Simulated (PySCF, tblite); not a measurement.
# C3H9NSeSi2: geometry, infrared bands and NMR shifts

Wanted: the infrared bands and NMR shifts of C3H9NSeSi2 (`C[C@@H]([SiH3])[Si@@H]([SeH])C#N`), by calculation.

The runs use tblite 0.8.0 and PySCF 2.14.0, with density-fitted response routines of our own; the level of theory stands in each step. All values are computed, except where a source is named. Atoms count from 0, in the outputs and in this text.

## 1. The molecule as given

16 atoms, charge 0, multiplicity 1; geometry from: force field or distance geometry start.

Bonds of the start (Å): C0–C1 1.51, C1–Si2 1.88, C1–Si3 1.84, Si3–Se4 2.24, Si3–C5 1.83, C5–N6 1.14, C0–H7 1.10, C0–H8 1.11, C0–H9 1.10, C1–H10 1.12, Si2–H11 1.47, Si2–H12 1.47, Si2–H13 1.45, Si3–H14 1.49, Se4–H15 1.53.

## 2. Relaxing the molecule with GFN2-xTB

The job: settings as JSON, then the geometry in Å.

```
{"job": {"kind": "relax", "xc": "GFN2-xTB", "basis": "xTB"}, "charge": 0, "multiplicity": 1}
C      0.801800    -1.034800    -1.104900
C      0.527900    -0.372000     0.219800
Si     1.819800     0.939400     0.623900
Si    -1.184700     0.276100     0.442300
Se    -1.990000     1.383400    -1.329600
C     -2.266600    -1.181800     0.703500
N     -2.922600    -2.099900     0.868400
H      1.059600    -0.327000    -1.906600
H     -0.048700    -1.668400    -1.425400
H      1.665600    -1.695200    -0.943100
H      0.682700    -1.161300     1.003200
H      1.812100     1.105100     2.082500
H      1.511600     2.222800    -0.015200
H      3.117100     0.484200     0.165800
H     -1.217800     1.196500     1.607600
H     -3.375400     1.942000    -1.003700
```

Launch:

```sh
$ OMP_NUM_THREADS=1 python probes_run.py task.json out
```

The driver reads the jobs from task.json and runs them one after another.

What it wrote:

```text
step      E/eV     max force
  0    -558.19834    1.574
  1    -558.31163    0.980
  2    -558.35424    2.590
  3    -558.37277    2.029
  4    -558.41362    0.651
  5    -558.43045    0.318
  6    -558.44993    0.570
  7    -558.46103    0.432
  8    -558.47095    0.333
  9    -558.48256    0.342
 10    -558.49534    0.463
 11    -558.50553    0.312
 12    -558.51156    0.161
 13    -558.51520    0.181
 14    -558.51919    0.266
 15    -558.52458    0.266
 16    -558.52982    0.244
 17    -558.53317    0.138
 18    -558.53527    0.110
 19    -558.53709    0.129
 20    -558.53956    0.176
 21    -558.54284    0.188
 22    -558.54646    0.161
 23    -558.55010    0.158
 24    -558.55391    0.139
 25    -558.55750    0.133
 26    -558.56033    0.116
 27    -558.56273    0.132
 28    -558.56496    0.122
 29    -558.56705    0.142
 30    -558.56884    0.126
 31    -558.57029    0.111
 32    -558.57180    0.101
 33    -558.57351    0.119
 34    -558.57497    0.085
 35    -558.57580    0.060
 36    -558.57622    0.055
 37    -558.57655    0.047
 38    -558.57694    0.047
 39    -558.57730    0.052
 40    -558.57760    0.046
 41    -558.57790    0.051
 42    -558.57824    0.048
 43    -558.57861    0.049
 44    -558.57896    0.046
 45    -558.57922    0.046
 46    -558.57953    0.056
 47    -558.58002    0.071
 48    -558.58073    0.073
 49    -558.58158    0.080
 50    -558.58239    0.068
 51    -558.58295    0.043
 52    -558.58327    0.042
 53    -558.58353    0.043
 54    -558.58390    0.056
 55    -558.58430    0.061
 56    -558.58462    0.040
 57    -558.58478    0.027
 58    -558.58489    0.032
 59    -558.58502    0.031
 60    -558.58537    0.038
 61    -558.58558    0.034
 62    -558.58579    0.038
 63    -558.58592    0.033
 64    -558.58608    0.031
 65    -558.58627    0.035
 66    -558.58647    0.039
 67    -558.58664    0.037
 68    -558.58683    0.040
 69    -558.58711    0.047
 70    -558.58754    0.064
 71    -558.58801    0.062
 72    -558.58837    0.047
 73    -558.58864    0.047
 74    -558.58887    0.041
 75    -558.58914    0.044
 76    -558.58944    0.043
 77    -558.58972    0.037
 78    -558.58994    0.032
 79    -558.59014    0.040
 80    -558.59040    0.044
 81    -558.59075    0.050
 82    -558.59113    0.042
 83    -558.59138    0.041
 84    -558.59156    0.031
 85    -558.59166    0.032
 86    -558.59177    0.034
 87    -558.59192    0.029
 88    -558.59208    0.028
 89    -558.59225    0.030
 90    -558.59240    0.035
 91    -558.59254    0.045
 92    -558.59267    0.037
 93    -558.59280    0.032
 94    -558.59293    0.040
 95    -558.59306    0.041
 96    -558.59320    0.041
 97    -558.59332    0.032
 98    -558.59339    0.027
 99    -558.59343    0.018
100    -558.59349    0.022
101    -558.59359    0.047
102    -558.59375    0.055
103    -558.59394    0.060
104    -558.59408    0.022
105    -558.59417    0.027
106    -558.59425    0.075
107    -558.59436    0.053
108    -558.59463    0.052
109    -558.59488    0.031
110    -558.59508    0.026
111    -558.59518    0.030
112    -558.59530    0.031
113    -558.59549    0.029
114    -558.59571    0.037
115    -558.59590    0.035
116    -558.59602    0.024
117    -558.59610    0.019
118    -558.59617    0.019
119    -558.59625    0.020
120    -558.59635    0.017
121    -558.59645    0.025
122    -558.59653    0.028
123    -558.59660    0.025
124    -558.59667    0.020
125    -558.59679    0.019
126    -558.59689    0.026
127    -558.59713    0.044
128    -558.59736    0.053
129    -558.59762    0.049
130    -558.59787    0.050
131    -558.59809    0.053
132    -558.59824    0.042
133    -558.59834    0.023
134    -558.59841    0.046
135    -558.59848    0.032
136    -558.59858    0.051
137    -558.59872    0.067
138    -558.59887    0.057
139    -558.59896    0.026
140    -558.59903    0.016
141    -558.59908    0.028
142    -558.59912    0.020
143    -558.59916    0.023
144    -558.59919    0.014
145    -558.59922    0.011
146    -558.59925    0.017
147    -558.59928    0.022
148    -558.59934    0.024
149    -558.59941    0.028
150    -558.59949    0.027
151    -558.59958    0.022
152    -558.59965    0.022
153    -558.59970    0.024
154    -558.59973    0.015
155    -558.59976    0.012
156    -558.59979    0.016
157    -558.59982    0.017
158    -558.59984    0.017
159    -558.59985    0.011
160    -558.59987    0.008
```

The steps of the relaxation: (not every step is listed)

| step | energy from step 0 (eV) | largest force (eV/Å) |
| --- | --- | --- |
| 0 | 0.0000 | 1.5736 |
| 1 | -0.1133 | 0.9802 |
| 2 | -0.1559 | 2.5897 |
| 3 | -0.1744 | 2.0293 |
| 4 | -0.2153 | 0.6508 |
| 5 | -0.2321 | 0.3183 |
| 6 | -0.2516 | 0.5702 |
| 7 | -0.2627 | 0.4323 |
| 8 | -0.2726 | 0.3328 |
| 22 | -0.3481 | 0.1606 |
| 36 | -0.3779 | 0.0549 |
| 50 | -0.3841 | 0.0679 |
| 64 | -0.3877 | 0.0314 |
| 78 | -0.3916 | 0.0324 |
| 92 | -0.3943 | 0.0367 |
| 106 | -0.3959 | 0.0746 |
| 120 | -0.3980 | 0.0171 |
| 134 | -0.4001 | 0.0456 |
| 148 | -0.4010 | 0.0236 |
| 155 | -0.4014 | 0.0120 |
| 156 | -0.4014 | 0.0156 |
| 157 | -0.4015 | 0.0171 |
| 158 | -0.4015 | 0.0171 |
| 159 | -0.4015 | 0.0107 |
| 160 | -0.4015 | 0.0077 |

Distances of close pairs at the start and the end, largest changes first:

| bond | before (Å) | after (Å) | change (Å) |
| --- | --- | --- | --- |
| Se4–H15 | 1.529 | 1.434 | -0.095 |
| C1–Si3 | 1.845 | 1.901 | +0.056 |
| Si3–Se4 | 2.239 | 2.294 | +0.055 |
| Si3–C5 | 1.834 | 1.873 | +0.038 |
| C1–Si2 | 1.885 | 1.914 | +0.029 |
| C1–H10 | 1.123 | 1.094 | -0.029 |
| C0–C1 | 1.506 | 1.530 | +0.024 |
| Si3–H14 | 1.485 | 1.465 | -0.021 |

The end geometry stands in the next job.

## 3. Vibrational analysis with GFN2-xTB

The job: settings as JSON, then the geometry in Å.

```
{"job": {"kind": "ir", "xc": "GFN2-xTB", "basis": "xTB"}, "charge": 0, "multiplicity": 1}
C      0.715895    -1.111195    -0.976189
C      0.593969    -0.381416     0.363222
Si     1.885188     1.025798     0.488062
Si    -1.177906     0.252189     0.632160
Se    -1.649143     1.814133    -0.980672
C     -2.374220    -1.167387     0.386089
N     -3.101546    -2.035389     0.217585
H      0.483297    -0.439501    -1.802278
H      0.036426    -1.961771    -1.029161
H      1.729893    -1.480038    -1.122046
H      0.800148    -1.098083     1.163702
H      1.795252     1.617101     1.824174
H      1.583758     2.026865    -0.536464
H      3.209748     0.445864     0.268209
H     -1.463563     0.793402     1.962761
H     -3.074793     1.708372    -0.870563
```

What it wrote:

```text
mode    cm-1     km/mol
  1      34.5      0.35
  2      67.2      8.58
  3      78.0      2.24
  4     101.0     10.73
  5     106.8     10.72
  6     142.3      3.17
  7     181.4      2.51
  8     228.6      0.09
  9     259.1      1.88
 10     295.2      0.38
 11     301.9      5.24
 12     341.6     20.39
 13     378.4     31.66
 14     508.5     21.79
 15     542.6     61.57
 16     573.6     46.63
 17     580.9     79.51
 18     606.0     27.42
 19     656.2    280.20
 20     666.4     67.87
 21     770.4    220.77
 22     780.7    152.26
 23     784.3    508.53
 24     796.0     58.81
 25     987.7     15.90
 26    1044.0     11.26
 27    1072.6     21.23
 28    1139.7     32.13
 29    1259.5      5.92
 30    1426.1      4.19
 31    1503.1      3.17
 32    1511.1      3.67
 33    2102.1    350.31
 34    2237.1    133.44
 35    2261.7    174.56
 36    2265.9    437.62
 37    2277.0    368.79
 38    2348.1     40.36
 39    2925.4     37.23
 40    3001.6     27.14
 41    3005.1     39.49
 42    3020.0     19.48
```

The strongest bands and the atoms that carry them (share of the mass-weighted mode):

| cm⁻¹ | km/mol | atoms |
| --- | --- | --- |
| 656 | 280.2 | H14 26 %, C1 24 %, Si3 17 %, H12 11 % |
| 770 | 220.8 | H11 57 %, H13 23 %, H12 16 % |
| 781 | 152.3 | H12 48 %, H13 35 %, H11 12 % |
| 784 | 508.5 | H12 19 %, C1 18 %, Si2 17 %, H13 15 % |
| 2102 | 350.3 | H15 99 % |
| 2262 | 174.6 | H12 89 % |
| 2266 | 437.6 | H11 83 % |
| 2277 | 368.8 | H13 95 % |

## 4. Shielding tensors: PBE0/pcSseg-1

Same as in step 3 but for these lines:

```diff
@@ -1,2 +1,2 @@
-{"job": {"kind": "ir", "xc": "GFN2-xTB", "basis": "xTB"}, "charge": 0, "multiplicity": 1}
+{"job": {"kind": "nmr", "xc": "PBE0", "basis": "pcSseg-1"}, "charge": 0, "multiplicity": 1}
 C      0.715895    -1.111195    -0.976189
```

Method: GIAO PBE0/pcSseg-1 NMR shielding, non-relativistic, gas phase.

What it wrote:

```text
coarse grid: 63064 points
cycle   1  E = -3153.9441170869  dE = -5.338e-01  |g| = 7.924e-01  |ddm| = 3.768e+00
cycle   2  E = -3153.8388872273  dE =  1.052e-01  |g| = 8.949e-01  |ddm| = 9.849e-01
cycle   3  E = -3153.9670746067  dE = -1.282e-01  |g| = 4.555e-01  |ddm| = 8.021e-01
cycle   4  E = -3154.0095729101  dE = -4.250e-02  |g| = 8.555e-02  |ddm| = 2.594e-01
cycle   5  E = -3154.0110795429  dE = -1.507e-03  |g| = 2.480e-02  |ddm| = 8.805e-02
cycle   6  E = -3154.0112300811  dE = -1.505e-04  |g| = 4.528e-03  |ddm| = 2.587e-02
cycle   7  E = -3154.0112346981  dE = -4.617e-06  |g| = 1.462e-03  |ddm| = 5.917e-03
final grid: 129896 points
cycle   8  E = -3154.0112594951  dE =  1.775e-07  |g| = 1.732e-03  |ddm| = 3.446e-03
cycle   9  E = -3154.0112590077  dE =  4.874e-07  |g| = 2.223e-03  |ddm| = 3.727e-03
cycle  10  E = -3154.0112602685  dE = -1.261e-06  |g| = 3.431e-04  |ddm| = 2.042e-03
cycle  11  E = -3154.0112602946  dE = -2.611e-08  |g| = 5.658e-05  |ddm| = 2.277e-04
cycle  12  E = -3154.0112602953  dE = -7.585e-10  |g| = 1.199e-05  |ddm| = 5.839e-05
converged SCF energy = -3154.0112602953

GIAO shielding tensors (ppm)
atom      isotropic    diamagn.    paramagn.     s11        s22        s33       span
  0 C      172.950     248.697     -75.747    162.434    167.752    188.666     26.232
  1 C      183.289     256.843     -73.554    171.739    187.409    190.718     18.978
  2 Si     416.340     880.309    -463.970    382.813    400.835    465.371     82.557
  3 Si     374.572     878.719    -504.146    327.740    363.797    432.181    104.441
  4 Se    2236.500    3001.544    -765.044   2008.670   2108.951   2591.880    583.210
  5 C       62.002     263.601    -201.599    -56.971    -47.331    290.308    347.279
  6 N      -96.059     337.945    -434.004   -293.047   -275.846    280.716    573.764
  7 H       30.219      31.551      -1.332     25.067     30.776     34.812      9.745
  8 H       29.804      31.262      -1.458     24.362     28.262     36.788     12.426
  9 H       30.322      30.626      -0.304     24.853     27.989     38.125     13.272
 10 H       30.936      32.582      -1.646     26.915     27.274     38.619     11.704
 11 H       27.711      29.088      -1.377     23.928     25.603     33.602      9.674
 12 H       27.899      29.630      -1.731     23.027     29.241     31.428      8.401
 13 H       27.788      29.270      -1.482     24.016     25.401     33.947      9.932
 14 H       26.260      27.891      -1.631     22.847     23.648     32.284      9.437
 15 H       31.309      29.331       1.977     20.845     25.257     47.824     26.979
```

Run time: 39 s. Hardware: 1 thread of Arm Neoverse V2, shared host; peak memory 0.97 GiB.

The references, computed at this level on geometries of the same kind, shield at (ppm): 1H TMS 31.72, 13C TMS 186.9, 29Si TMS 349.2, 15N NH3 267.7, 77Se Me2Se 1758. Their shielding less the atom's gives the shift. The references are single molecules in the gas phase, so shifts against H2O, NH3, PH3, H3PO4 or CFCl3 are not on the usual liquid scales and can be off by tens of ppm. Atoms listed in one row are averaged.

| atoms | environment | σ (ppm) | δ (ppm) |
| --- | --- | --- | --- |
| C5 | nitrile carbon | 62.0 | 124.9 |
| C0 | methyl carbon | 173.0 | 14.0 |
| C1 | sp3 CH bonded to 2 Si | 183.3 | 3.6 |
| H14 | hydrogen on a silicon bonded to 2 C, Se | 26.26 | 5.46 |
| H11, H12, H13 | hydrogen on a silicon bonded to C | 27.80 | 3.92 |
| H7, H8, H9 | hydrogen on a methyl carbon | 30.11 | 1.60 |
| H10 | hydrogen on an sp3 CH bonded to 2 Si | 30.94 | 0.78 |
| H15 | hydrogen on a selenium bonded to Si | 31.31 | 0.41 |
| Si3 | silicon bonded to 2 C, Se, H | 374.6 | -25.4 |
| Si2 | silicon bonded to C, 3 H | 416.3 | -67.2 |
| Se4 | selenium bonded to Si, H | 2237 | -478 |
| N6 | nitrile nitrogen | -96.1 | 363.8 |

The run also stored atomic charges by several schemes (e):

| atoms | Mulliken | IAO | Hirshfeld | ESP fit |
| --- | --- | --- | --- | --- |
| C0 | -0.25 | -0.41 | -0.12 | -0.66 |
| C1 | -0.86 | -0.63 | -0.18 | 0.19 |
| Si2 | 0.49 | 0.59 | 0.31 | 0.17 |
| Si3 | 0.88 | 0.77 | 0.35 | -0.30 |
| Se4 | -0.40 | -0.21 | -0.06 | -0.23 |
| C5 | -0.21 | -0.16 | -0.04 | 0.43 |
| N6 | -0.20 | -0.19 | -0.20 | -0.45 |

Mayer bond orders: C0–C1 1.02, C1–Si2 0.88, C1–Si3 0.90, Si3–Se4 1.00, Si3–C5 0.80, C5–N6 2.92.

## 5. Results

| quantity | value |
| --- | --- |
| strongest single infrared mode (GFN2-xTB) | 784 cm⁻¹, 509 km/mol |
| zero-point energy (GFN2-xTB) | 64.6 kcal/mol |
| 13C shifts against TMS (PBE0/pcSseg-1) | 124.9, 14.0, 3.6 ppm |
| 1H shifts against TMS (PBE0/pcSseg-1, means over atoms taken as alike) | 5.46, 3.92, 1.60, 0.78, 0.41 ppm |
| 29Si shifts against TMS (PBE0/pcSseg-1) | -25.4, -67.2 ppm |
| 77Se shifts against Me2Se (PBE0/pcSseg-1) | -478 ppm |
| 15N shifts against NH3 (PBE0/pcSseg-1) | 363.8 ppm |

What this shows: Relaxing lowered the energy by 0.402 eV in 160 steps; the close pair that moved most is Se4–H15, from 1.529 to 1.434 Å. No mode is imaginary among the 42: a minimum at this level. Unscaled tight-binding wavenumbers are off by several per cent, some by more. Its intensities can rank the bands wrongly. The most deshielded carbon is C5 (nitrile carbon), at 124.9 ppm: typical of a nitrile. Spin-orbit coupling is left out, which matters for shieldings and couplings at and beside the heavy atoms.
